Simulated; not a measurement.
**CH3CdFO: an energy map over bond length C1–H5 and angle H5–C1–H6**

Aim: map the energy of CH3CdFO, SMILES C[O][Cd][F] over two coordinates, and find its wells, ridges and stiffness.

Program: an electronic-structure code. Level of theory: RKS BHLYP-D4/def2-TZVP. These are calculated values, not measurements.

### Step 1. The starting structure

SMILES `C[O][Cd][F]`, 7 atoms, charge 0, spin multiplicity 1.

Atoms are counted from 1 here; the program's logs count them from 0.

Bond lengths: C1–O2 1.410 Å, C1–H5 1.118 Å, C1–H6 1.118 Å, C1–H7 1.115 Å, O2–Cd3 1.980 Å, Cd3–F4 1.940 Å. Angles: O2–C1–H5 114.2°, O2–C1–H6 114.2°, O2–C1–H7 107.6°, H5–C1–H6 107.1°, H5–C1–H7 106.6°, H6–C1–H7 106.6°, C1–O2–Cd3 120.5°, O2–Cd3–F4 175.1°.

Geometry (Å):

```mol
CH3CdFO
  3D, bonds by distance, orders not assigned

  7  6  0  0  0  0  0  0  0  0999 V2000
    0.3495    1.0500   -0.1621 C   0  0
    0.4415   -0.0108    0.7620 O   0  0
   -0.4851   -1.7263    0.4199 Cd  0  0
   -1.3310   -3.4620    0.2294 F   0  0
    0.7643    0.8140   -1.1732 H   0  0
   -0.6889    1.4355   -0.3145 H   0  0
    0.9498    1.8997    0.2385 H   0  0
  1  2  8  0
  1  5  8  0
  1  6  8  0
  1  7  8  0
  2  3  8  0
  3  4  8  0
M  END
```

This geometry comes from a loose relaxation at PBE in a small basis, which is not shown.

### Step 2. Geometry optimisation

input.yaml

```yaml
crystal:
  periodic: [false, false, false]
  atoms:
    - { symbol: C, position_ang: [0.349522, 1.050009, -0.162062] }
    - { symbol: O, position_ang: [0.441456, -0.01084, 0.761983] }
    - { symbol: Cd, position_ang: [-0.485127, -1.726329, 0.419855] }
    - { symbol: F, position_ang: [-1.330978, -3.462017, 0.229432] }
    - { symbol: H, position_ang: [0.764264, 0.813961, -1.17322] }
    - { symbol: H, position_ang: [-0.68893, 1.435535, -0.314488] }
    - { symbol: H, position_ang: [0.949794, 1.89969, 0.23849] }
basis:
  gaussian: { orbitals: def2-TZVP }
hamiltonian:
  xc: { name: BHLYP }
  dispersion: d4
output:
  forces: true
relax:
  f_tol: 0.003
  max_steps: 120
```

On the command line:

```
dft run input.yaml --threads 1 --pin off --max-ram 2560MiB --backend cpu --events-out ev --progress --plain --runs-dir out
```

The program printed, cut to the lines that bear on the results:

```text
Warning: RAYON_NUM_THREADS=1 ignored (pool sized by the plan → 1); use --threads N
[...]
Functional definition: BHLYP
[...]
1171 factors; their error is unknown
[...]
mean field -10412.10449134 eV, -382.6377824787 hartree, gradient 2.1e-5 eV, S^2 0.000000; 0 other end points of the search recorded, 0 dependent functions left out
[...]
reference -10412.10466635 eV, -382.6377889104 hartree; 23, 23 occupied and 128, 128 virtual orbitals, 1171 factors
relax step   1: F+E_penalty+E_count = -10412.23514958 eV  Δ(F+E_penalty+E_count) = +0.000e0 eV  max|allowed force component| = 8.335e-1 eV/Å  Δτ_max = 0.0000 Å  (30 SCF iters, accepted)
[...]
relax step   5: F+E_penalty+E_count = -10412.29419150 eV  Δ(F+E_penalty+E_count) = -1.406e-4 eV  max|allowed force component| = 5.762e-3 eV/Å  Δτ_max = 0.0152 Å  (35 SCF iters, accepted)
[...]
relax step   6: F+E_penalty+E_count = -10412.29419514 eV  Δ(F+E_penalty+E_count) = -3.642e-6 eV  max|allowed force component| = 1.403e-3 eV/Å  Δτ_max = 0.0010 Å  (35 SCF iters, accepted)
1171 factors; their error is unknown
[...]
mean field -10412.16337392 eV, -382.6399463739 hartree, gradient 1.3e-5 eV, S^2 0.000000; 1 other end points of the search recorded, 0 dependent functions left out
[...]
reference -10412.16354791 eV, -382.6399527678 hartree; 23, 23 occupied and 128, 128 virtual orbitals, 1171 factors
Total energy: -10412.29436913 eV, -382.6447603588 hartree
Atom 0 at     0.351197     1.062066    -0.168467 Å, force    -0.000258     0.001090    -0.001249 eV/Å
Atom 1 at     0.410163    -0.020185     0.710219 Å, force    -0.000019    -0.001403     0.001033 eV/Å
Atom 2 at    -0.485283    -1.727870     0.420141 Å, force     0.000626     0.001006     0.000363 eV/Å
Atom 3 at    -1.318613    -3.456896     0.250645 Å, force    -0.000476    -0.000813    -0.000188 eV/Å
Atom 4 at     0.762287     0.832695    -1.151581 Å, force     0.000011     0.000219    -0.000001 eV/Å
Atom 5 at    -0.662124     1.437561    -0.310980 Å, force     0.000203     0.000023     0.000012 eV/Å
Atom 6 at     0.942374     1.872638     0.250012 Å, force    -0.000087    -0.000122     0.000029 eV/Å
Dipole moment:     0.068131     0.379057    -0.157129 e Å
```

Run time: 46 s. Hardware: 1 thread of Arm Neoverse V2, shared host; peak memory 0.29 GiB.

Relaxation path:

```tsv
step	energy from step 1 (eV)	largest force component (eV/Å)
1	0.0000	0.8335
2	-0.0534	0.2455
3	-0.0587	0.0277
4	-0.0589	0.0104
5	-0.0590	0.0058
6	-0.0590	0.0014
```

Bonds that changed most:

```tsv
bond	before (Å)	after (Å)	change (Å)
O2–Cd3	1.980	1.950	-0.030
C1–H6	1.118	1.090	-0.028
C1–H5	1.118	1.090	-0.028
C1–H7	1.115	1.087	-0.028
C1–O2	1.410	1.395	-0.015
Cd3–F4	1.940	1.927	-0.013
```

### Step 3. Plan of the scan

The axes are (1) bond length C1–H5: 9 values from 0.959 to 1.363 Å; (2) angle H5–C1–H6: 9 values from 62.8 to 152.8 °.

Nothing else is relaxed (all other coordinates rigid). Energies count from the relaxed molecule at the same level. Points are written as (first, second).

Below, 3 of the grid's runs; all are launched alike.

### Step 4. Point (1.211 Å, 107.8°)

input.yaml

```yaml
crystal:
  periodic: [false, false, false]
  atoms:
    - { symbol: C, position_ang: [0.351197, 1.062066, -0.168467] }
    - { symbol: O, position_ang: [0.410163, -0.020185, 0.710219] }
    - { symbol: Cd, position_ang: [-0.485283, -1.72787, 0.420141] }
    - { symbol: F, position_ang: [-1.318613, -3.456896, 0.250645] }
    - { symbol: H, position_ang: [0.808482, 0.807041, -1.260426] }
    - { symbol: H, position_ang: [-0.662124, 1.437561, -0.31098] }
    - { symbol: H, position_ang: [0.942374, 1.872638, 0.250012] }
basis:
  gaussian: { orbitals: def2-TZVP }
hamiltonian:
  xc: { name: BHLYP }
  dispersion: d4
output:
  forces: true
```

On the command line:

```
dft run input.yaml --threads 1 --pin off --max-ram 2560MiB --backend cpu --events-out ev --progress --plain --runs-dir out
```

The program printed, cut to the lines that bear on the results:

```text
Warning: RAYON_NUM_THREADS=1 ignored (pool sized by the plan → 1); use --threads N
[...]
[... 1 set-up line as earlier in the session ...]
[...]
1171 factors; their error is unknown
[...]
mean field -10411.97345723 eV, -382.6329670642 hartree, gradient 2.2e-5 eV, S^2 0.000000; 0 other end points of the search recorded, 0 dependent functions left out
[...]
reference -10411.97363282 eV, -382.6329735169 hartree; 23, 23 occupied and 128, 128 virtual orbitals, 1171 factors
Total energy: -10412.10446401 eV, -382.6377814745 hartree
Atom 0 at     0.351197     1.062066    -0.168467 Å, force     0.947223    -0.716143    -2.079422 eV/Å
Atom 1 at     0.410163    -0.020185     0.710219 Å, force     0.016679     0.201584    -0.178250 eV/Å
Atom 2 at    -0.485283    -1.727870     0.420141 Å, force    -0.014465    -0.020146    -0.008976 eV/Å
Atom 3 at    -1.318613    -3.456896     0.250645 Å, force     0.004543     0.007825     0.000028 eV/Å
Atom 4 at     0.808482     0.807041    -1.260426 Å, force    -1.069763     0.648719     2.497489 eV/Å
Atom 5 at    -0.662124     1.437561    -0.310980 Å, force     0.061071    -0.063308    -0.117074 eV/Å
Atom 6 at     0.942374     1.872638     0.250012 Å, force     0.054711    -0.058530    -0.113796 eV/Å
Dipole moment:     0.052657     0.370791    -0.123771 e Å
```

Run time: 5.8 s. Hardware: 1 thread of Arm Neoverse V2, shared host; peak memory 0.28 GiB.

Energy on the map's scale: 18 kJ/mol.

### Step 5. The run at (1.110 Å, 107.8°)

input.yaml: that of step 4 with these lines changed.

```diff
@@ -7,3 +7,3 @@
     - { symbol: F, position_ang: [-1.318613, -3.456896, 0.250645] }
-    - { symbol: H, position_ang: [0.808482, 0.807041, -1.260426] }
+    - { symbol: H, position_ang: [0.770343, 0.828311, -1.169354] }
     - { symbol: H, position_ang: [-0.662124, 1.437561, -0.31098] }
```

On the command line:

```
dft run input.yaml --threads 1 --pin off --max-ram 2560MiB --backend cpu --events-out ev --progress --plain --runs-dir out
```

The program printed, cut to the lines that bear on the results:

```text
Warning: RAYON_NUM_THREADS=1 ignored (pool sized by the plan → 1); use --threads N
[...]
[... 1 set-up line as earlier in the session ...]
[...]
1171 factors; their error is unknown
[...]
mean field -10412.15711503 eV, -382.6397163637 hartree, gradient 2.3e-5 eV, S^2 0.000000; 0 other end points of the search recorded, 0 dependent functions left out
[...]
reference -10412.15728935 eV, -382.6397227701 hartree; 23, 23 occupied and 128, 128 virtual orbitals, 1171 factors
Total energy: -10412.28809621 eV, -382.6445298333 hartree
Atom 0 at     0.351197     1.062066    -0.168467 Å, force     0.217766    -0.150298    -0.486837 eV/Å
Atom 1 at     0.410163    -0.020185     0.710219 Å, force     0.001808     0.029217    -0.024879 eV/Å
Atom 2 at    -0.485283    -1.727870     0.420141 Å, force    -0.001623    -0.001801    -0.000811 eV/Å
Atom 3 at    -1.318613    -3.456896     0.250645 Å, force     0.000278     0.000434    -0.000195 eV/Å
Atom 4 at     0.770343     0.828311    -1.169354 Å, force    -0.236923     0.142162     0.549761 eV/Å
Atom 5 at    -0.662124     1.437561    -0.310980 Å, force     0.010832    -0.010410    -0.019669 eV/Å
Atom 6 at     0.942374     1.872638     0.250012 Å, force     0.007863    -0.009303    -0.017371 eV/Å
Dipole moment:     0.065915     0.377811    -0.152322 e Å
```

Run time: 5.7 s. Hardware: 1 thread of Arm Neoverse V2, shared host; peak memory 0.28 GiB.

On the map this point reads 0.6 kJ/mol.

### Step 6. Grid point (1.211 Å, 130.3°)

input.yaml: that of step 5 with these lines changed.

```diff
@@ -7,3 +7,3 @@
     - { symbol: F, position_ang: [-1.318613, -3.456896, 0.250645] }
-    - { symbol: H, position_ang: [0.770343, 0.828311, -1.169354] }
+    - { symbol: H, position_ang: [1.169973, 0.690115, -0.979504] }
     - { symbol: H, position_ang: [-0.662124, 1.437561, -0.31098] }
```

On the command line:

```
dft run input.yaml --threads 1 --pin off --max-ram 2560MiB --backend cpu --events-out ev --progress --plain --runs-dir out
```

The program printed, cut to the lines that bear on the results:

```text
Warning: RAYON_NUM_THREADS=1 ignored (pool sized by the plan → 1); use --threads N
[...]
[... 1 set-up line as earlier in the session ...]
[...]
1171 factors; their error is unknown
[...]
mean field -10411.48790626 eV, -382.6151233950 hartree, gradient 2.6e-5 eV, S^2 0.000000; 0 other end points of the search recorded, 0 dependent functions left out
[...]
reference -10411.48808126 eV, -382.6151298261 hartree; 23, 23 occupied and 128, 128 virtual orbitals, 1171 factors
Total energy: -10411.61894277 eV, -382.6199388980 hartree
Atom 0 at     0.351197     1.062066    -0.168467 Å, force     3.640786    -1.376617    -0.614776 eV/Å
Atom 1 at     0.410163    -0.020185     0.710219 Å, force    -0.620524    -0.128589     0.921109 eV/Å
Atom 2 at    -0.485283    -1.727870     0.420141 Å, force    -0.007522     0.034355     0.011039 eV/Å
Atom 3 at    -1.318613    -3.456896     0.250645 Å, force     0.000218    -0.005604     0.000170 eV/Å
Atom 4 at     1.169973     0.690115    -0.979504 Å, force    -3.026586     1.546125     0.344650 eV/Å
Atom 5 at    -0.662124     1.437561    -0.310980 Å, force     0.359698    -0.295466    -1.105325 eV/Å
Atom 6 at     0.942374     1.872638     0.250012 Å, force    -0.346070     0.225797     0.443133 eV/Å
Dipole moment:     0.067030     0.390783    -0.121014 e Å
```

Wall time 5.9 s (1 thread of Arm Neoverse V2, shared host); peak memory 0.28 GiB.

Energy on the map's scale: 65 kJ/mol.

### Step 7. All points together

81 points were computed. Energies in kJ/mol, from the relaxed molecule at the same level:

| angle H5–C1–H6 (°) ↓, bond length C1–H5 (Å) → | 0.959 | 1.010 | 1.060 | 1.110 | 1.161 | 1.211 | 1.262 | 1.312 | 1.363 |
| --- | --- | --- | --- | --- | --- | --- | --- | --- | --- |
| 152.8 | 224 | 200 | 188 | 185 | 190 | 199 | 212 | 228 | 244 |
| 141.5 | 142 | 118 | 107 | 105 | 111 | 122 | 136 | 152 | 171 |
| 130.3 | 82 | 59 | 49 | 48 | 54 | 65 | 80 | 98 | 117 |
| 119.0 | 47 | 23 | 13 | 12 | 19 | 30 | 46 | 64 | 84 |
| 107.8 | 35 | 12 | 2 | 1 | 7 | 18 | 34 | 52 | 71 |
| 96.5 | 48 | 24 | 14 | 12 | 18 | 29 | 44 | 61 | 80 |
| 85.3 | 86 | 61 | 50 | 47 | 52 | 62 | 76 | 93 | 111 |
| 74.0 | 147 | 122 | 110 | 107 | 110 | 119 | 132 | 147 | 164 |
| 62.8 | 231 | 205 | 192 | 188 | 191 | 198 | 210 | 223 | 238 |

On the same grid, dipole moment (D):

```tsv
angle H5–C1–H6 (°) ↓, bond length C1–H5 (Å) →	0.959	1.010	1.060	1.110	1.161	1.211	1.262	1.312	1.363
152.8	2.08	2.06	2.04	2.02	1.99	1.97	1.95	1.92	1.90
141.5	2.14	2.12	2.09	2.07	2.04	2.01	1.97	1.94	1.91
130.3	2.15	2.13	2.10	2.06	2.03	1.99	1.95	1.91	1.87
119.0	2.13	2.10	2.07	2.03	1.99	1.95	1.90	1.86	1.82
107.8	2.09	2.06	2.02	1.98	1.94	1.89	1.85	1.80	1.76
96.5	2.04	2.01	1.97	1.93	1.89	1.84	1.79	1.74	1.70
85.3	1.99	1.96	1.93	1.89	1.84	1.80	1.75	1.70	1.65
74.0	1.95	1.93	1.90	1.86	1.82	1.78	1.73	1.68	1.63
62.8	1.95	1.94	1.92	1.89	1.85	1.81	1.77	1.72	1.67
```

### Step 8. What came out

| quantity | value |
| --- | --- |
| lowest point | (1.110 Å, 107.8°), 0.6 kJ/mol |
| highest computed point | (1.363 Å, 152.8°), 244 kJ/mol above the lowest |
| dipole moment (D) | 1.63 at (1.363 Å, 74.0°) to 2.15 at (0.959 Å, 130.3°); 1.98 at the lowest point |
| time for the whole task | 9.2 min on 1 thread, shared host |

The lowest computed point is at (1.110 Å, 107.8°), 0.6 kJ/mol from the relaxed molecule at the same level. The grid is coarse, so the true minimum lies between grid points and may sit elsewhere than the lowest one. No other kind of well shows on this grid. The highest computed point, (1.363 Å, 152.8°), lies 244 kJ/mol above the lowest. Round the minimum the two coordinates are nearly uncoupled.
